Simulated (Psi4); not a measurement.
# GaHCl2 (SMILES [Cl][GaH][Cl]) at HSE06/cc-pVDZ

Aim: the vertical ionisation energy of GaHCl2 at HSE06/cc-pVDZ, from 2 runs. 

Program for the calculation: Psi4 1.11.

## 1. Starting point

GaHCl2 has 4 atoms, charge 0, and is taken as a singlet. As SMILES, `[Cl][GaH][Cl]`. The coordinates come from a PBE0-D4/def2-TZVP relaxation.

Bond lengths: Cl1–Ga2 2.128 Å, Ga2–Cl3 2.128 Å, Ga2–H4 1.545 Å. Angles: Cl1–Ga2–Cl3 115.1°, Cl1–Ga2–H4 122.4°, Cl3–Ga2–H4 122.4°.

## 2. Energy and forces at HSE06/cc-pVDZ

Input file run.py:

```python
import psi4

psi4.set_memory('1600 MB')
psi4.set_num_threads(1)
psi4.set_output_file('run.log', False)

mol = psi4.geometry("""
0 1
Cl
Ga 1 2.12789
Cl 2 2.127867 1 115.12368
H 2 1.544728 3 122.43951 1 -179.99714
units angstrom
symmetry c1
no_reorient
no_com
""")

options = {'basis': 'cc-pVDZ', 'reference': 'rks', 'puream': True, 'e_convergence': 1e-09, 'd_convergence': 1e-08, 'scf_type': 'pk', 'dft_radial_points': 99, 'dft_spherical_points': 590}
psi4.set_options(options)

e_tot, wfn = psi4.gradient("hse06", molecule=mol, return_wfn=True)
psi4.oeprop(wfn, "MAYER_INDICES", "DIPOLE", "WIBERG_LOWDIN_INDICES")
print('gradient / Eh bohr^-1')
print(e_tot.np.round(6))
print(f'energy = {wfn.energy():.10f} Eh')
```

Command:

```bash
$ python run.py
```

run.log:

```text
[...]
  Running in c1 symmetry.
[...]
  Nuclear repulsion =  320.883747446069378
[...]
  Multiplicity = 1
[...]
  Nalpha       = 33
  Nbeta        = 33
[...]
    Number of basis functions: 68
[...]
   @RKS iter   1: -2844.62603026564830   -2.88707e+00   1.61639e-02 DIIS/ADIIS
[...]
   @RKS iter  11: -2845.41263253922762    1.81899e-12   6.68730e-10 DIIS
[...]
    Orbital Energies [Eh]
    ---------------------
    Doubly Occupied:
       1A   -373.001653     2A   -101.704961     3A   -101.704957
       4A    -46.137917     5A    -40.846752     6A    -40.843664
       7A    -40.842959     8A     -9.515448     9A     -9.515419
      10A     -7.245449    11A     -7.245444    12A     -7.240510
      13A     -7.240506    14A     -7.239378    15A     -7.239373
      16A     -5.632079    17A     -3.899949    18A     -3.893949
      19A     -3.891025    20A     -0.925312    21A     -0.922782
      22A     -0.916966    23A     -0.914151    24A     -0.913871
      25A     -0.825880    26A     -0.808413    27A     -0.481953
      28A     -0.380660    29A     -0.377598    30A     -0.345842
      31A     -0.327309    32A     -0.320649    33A     -0.319050
[...]
  @RKS Final Energy: -2845.41263253922762
   => Energetics <=
    Nuclear Repulsion Energy =            320.8837474460693784
    One-Electron Energy =               -4594.3393755015404167
    Two-Electron Energy =                1528.2739395636629069
    DFT Exchange-Correlation Energy =    -100.2309440474194133
    Empirical Dispersion Energy =           0.0000000000000000
    VV10 Nonlocal Energy =                  0.0000000000000000
    Total Energy =                      -2845.4126325392276158
[...]
  -Total Gradient:
     Atom            X                  Y                   Z
    ------   -----------------  -----------------  -----------------
       1        0.000000559100    -0.000123100541     0.005752917531
       2       -0.000001916704    -0.004472944808    -0.002835237596
       3        0.000000559108     0.005162078678    -0.002557182771
       4        0.000000797576    -0.000575075066    -0.000366241044
[...]
 Multipole Moments:
 ------------------------------------------------------------------------------------
     Multipole            Electronic (a.u.)      Nuclear  (a.u.)        Total (a.u.)
 ------------------------------------------------------------------------------------
 L = 1.  Multiply by 2.5417464519 to convert [e a0] to [Debye]
 Dipole X            :         -0.0000868            0.0000645           -0.0000223
 Dipole Y            :          1.1204993           -0.5264172            0.5940821
 Dipole Z            :          0.7122744           -0.3346310            0.3776434
 Magnitude           :                                                    0.7039517
[...]
```

The script printed:

```text
gradient / Eh bohr^-1
[[ 1.000e-06 -1.230e-04  5.753e-03]
 [-2.000e-06 -4.473e-03 -2.835e-03]
 [ 1.000e-06  5.162e-03 -2.557e-03]
 [ 1.000e-06 -5.750e-04 -3.660e-04]]
energy = -2845.4126325392 Eh
```

Run time: 1.7 min. Hardware: 1 thread of Intel Xeon 6975P-C (Granite Rapids), shared host; peak memory 0.88 GiB.

## 3. The doublet cation, same level

Input file job.json:

```json
{
 "schema_name": "qcschema_input",
 "schema_version": 1,
 "molecule": {
  "schema_name": "qcschema_molecule",
  "schema_version": 2,
  "symbols": ["Cl", "Ga", "Cl", "H"],
  "geometry": [-3.66814738, -0.18746083, -1.0646717, 0.19709843, 0.27193159, -0.05555795, 1.94830763, -2.9855783, 1.52274131, 1.62762111, 2.78715706, -0.4408731],
  "molecular_charge": 1,
  "molecular_multiplicity": 2,
  "fix_symmetry": "c1",
  "fix_com": true,
  "fix_orientation": true
 },
 "driver": "gradient",
 "model": {
  "method": "hse06",
  "basis": "cc-pVDZ"
 },
 "keywords": {
  "reference": "uks",
  "puream": true,
  "e_convergence": 1e-09,
  "d_convergence": 1e-08,
  "scf_type": "pk",
  "dft_radial_points": 99,
  "dft_spherical_points": 590,
  "maxiter": 200,
  "scf_properties": ["QUADRUPOLE", "MULLIKEN_CHARGES", "MAYER_INDICES"]
 }
}
```

Command:

```bash
$ psi4 --qcschema job.json -n 1 --memory 1600MB
```

stdout:

```text
[...]
  Running in c1 symmetry.
[...]
  Nuclear repulsion =  320.883756725071351
[...]
  Multiplicity = 2
[...]
  Nalpha       = 33
  Nbeta        = 32
[...]
    Number of basis functions: 68
[...]
   @UKS iter   1: -2844.17161373712634   -2.43265e+00   1.67864e-02 ADIIS/DIIS
[...]
   @UKS iter  19: -2844.99654296679046    0.00000e+00   3.11048e-09 DIIS
[...]
   @S^2 Observed:                7.585572580E-01
[...]
  @UKS Final Energy: -2844.99654296679046
   => Energetics <=
    Nuclear Repulsion Energy =            320.8837567250713505
    One-Electron Energy =               -4577.8394742329519431
    Two-Electron Energy =                1511.9058698079240912
    DFT Exchange-Correlation Energy =     -99.9466952668336859
    Empirical Dispersion Energy =           0.0000000000000000
    VV10 Nonlocal Energy =                  0.0000000000000000
    Total Energy =                      -2844.9965429667900025
[...]
 Multipole Moments:
 ------------------------------------------------------------------------------------
     Multipole            Electronic (a.u.)      Nuclear  (a.u.)        Total (a.u.)
 ------------------------------------------------------------------------------------
 L = 1.  Multiply by 2.5417464519 to convert [e a0] to [Debye]
 Dipole X            :         21.5154528          -21.4996033            0.0158495
 Dipole Y            :         42.6780638          -42.7246289           -0.0465650
 Dipole Z            :         -5.6308193            5.6240138           -0.0068055
 Magnitude           :                                                    0.0496571
 L = 2.  Multiply by 1.3450342976 to convert [e a0^2] to [Debye ang]
 Quadrupole XX       :       -320.8135331          297.1239650          -23.6895681
 Quadrupole XY       :         81.0078685          -80.9982959            0.0095727
[...]
  Mulliken Charges: (a.u.)
   Center  Symbol    Alpha    Beta     Spin     Total
       1    CL     8.63647  8.23119  0.40528  0.13234
       2    GA    15.18724 15.20610 -0.01886  0.60665
       3    CL     8.63644  8.23124  0.40521  0.13232
       4     H     0.53984  0.33147  0.20838  0.12869
   Total alpha = 33.00000, Total beta = 32.00000, Total charge =  1.00000
  Mayer Bond Indices:
  Total Bond Index:
  Irrep: 1 Size: 4 x 4
[...]
  -Total Gradient:
     Atom            X                  Y                   Z
    ------   -----------------  -----------------  -----------------
       1        0.006666592988    -0.004623125408     0.003492001776
       2        0.005478752297     0.009631625929    -0.001473945748
       3       -0.007820947590     0.002596284194    -0.003182737661
       4       -0.004328353123    -0.007611710040     0.001165813857
[...]
```

The result, in JSON:

```text
{
 "driver": "gradient",
 "model": {
  "method": "hse06",
  "basis": "cc-pVDZ"
 },
 "success": true,
 "return_result": [0.00666659298814265, -0.0046231254081185134, 0.0034920017761051886, 0.005478752296754978, 0.00963162592853254, -0.0014739457480144368, -0.007820947590201993, 0.002596284193568138, -0.003182737660952492, -0.004328353123452124, -0.007611710039679587, 0.001165813857065625],
 "properties": {
  "calcinfo_nbasis": 68,
  "calcinfo_nmo": 68,
  "calcinfo_nalpha": 33,
  "calcinfo_nbeta": 32,
  "calcinfo_natom": 4,
  "nuclear_repulsion_energy": 320.88375672507135,
  "return_energy": -2844.9965429667905,
  "return_gradient": [0.00666659298814265, -0.0046231254081185134, 0.0034920017761051886, 0.005478752296754978, 0.00963162592853254, -0.0014739457480144368, -0.007820947590201993, 0.002596284193568138, -0.003182737660952492, -0.004328353123452124, -0.007611710039679587, 0.001165813857065625],
  "scf_one_electron_energy": -4577.839474232952,
  "scf_two_electron_energy": 1511.905869807924,
  "scf_xc_energy": -99.94669526683369,
  "scf_dipole_moment": [0.015849537240001155, -0.046565045599436417, -0.0068055071380985765],
  "scf_total_energy": -2844.9965429667905,
  "scf_total_gradient": [0.00666659298814265, -0.0046231254081185134, 0.0034920017761051886, 0.005478752296754978, 0.00963162592853254, -0.0014739457480144368, -0.007820947590201993, 0.002596284193568138, -0.003182737660952492, -0.004328353123452124, -0.007611710039679587, 0.001165813857065625],
  "scf_iterations": 19
 }
}
```

It took 1.9 min on 1 thread of Intel Xeon 6975P-C (Granite Rapids), shared host; peak memory 0.89 GiB.

## 4. What came out

At HSE06/cc-pVDZ:

```
                                          quantity           value
                      singlet GaHCl2: total energy  -2845.41263 Eh
                     singlet GaHCl2: dipole moment          1.79 D
                       singlet GaHCl2: HOMO energy        -8.68 eV
                       singlet GaHCl2: LUMO energy        -2.09 eV
                     singlet GaHCl2: HOMO–LUMO gap         6.60 eV
          singlet GaHCl2: largest force on an atom      0.296 eV/Å
                      doublet cation: total energy  -2844.99654 Eh
doublet cation: HOMO energy (highest over α and β)       -14.50 eV
 doublet cation: LUMO energy (lowest over α and β)       -13.91 eV
                              doublet cation: ⟨S²⟩           0.759
          doublet cation: largest force on an atom      0.575 eV/Å
vertical ionisation energy (to the doublet cation)       11.322 eV
```

**Reading.** The vertical ionisation energy comes to 11.32 eV (261 kcal/mol). The largest force (singlet GaHCl2) is 0.30 eV/Å: the shape isn't a stationary point for this species at this level. −ε(HOMO) before ionisation, 8.68 eV, is 2.64 eV below this ionisation energy. Mulliken charges (doublet cation) run from +0.13 on H4 to +0.61 on Ga2; they depend strongly on the basis.
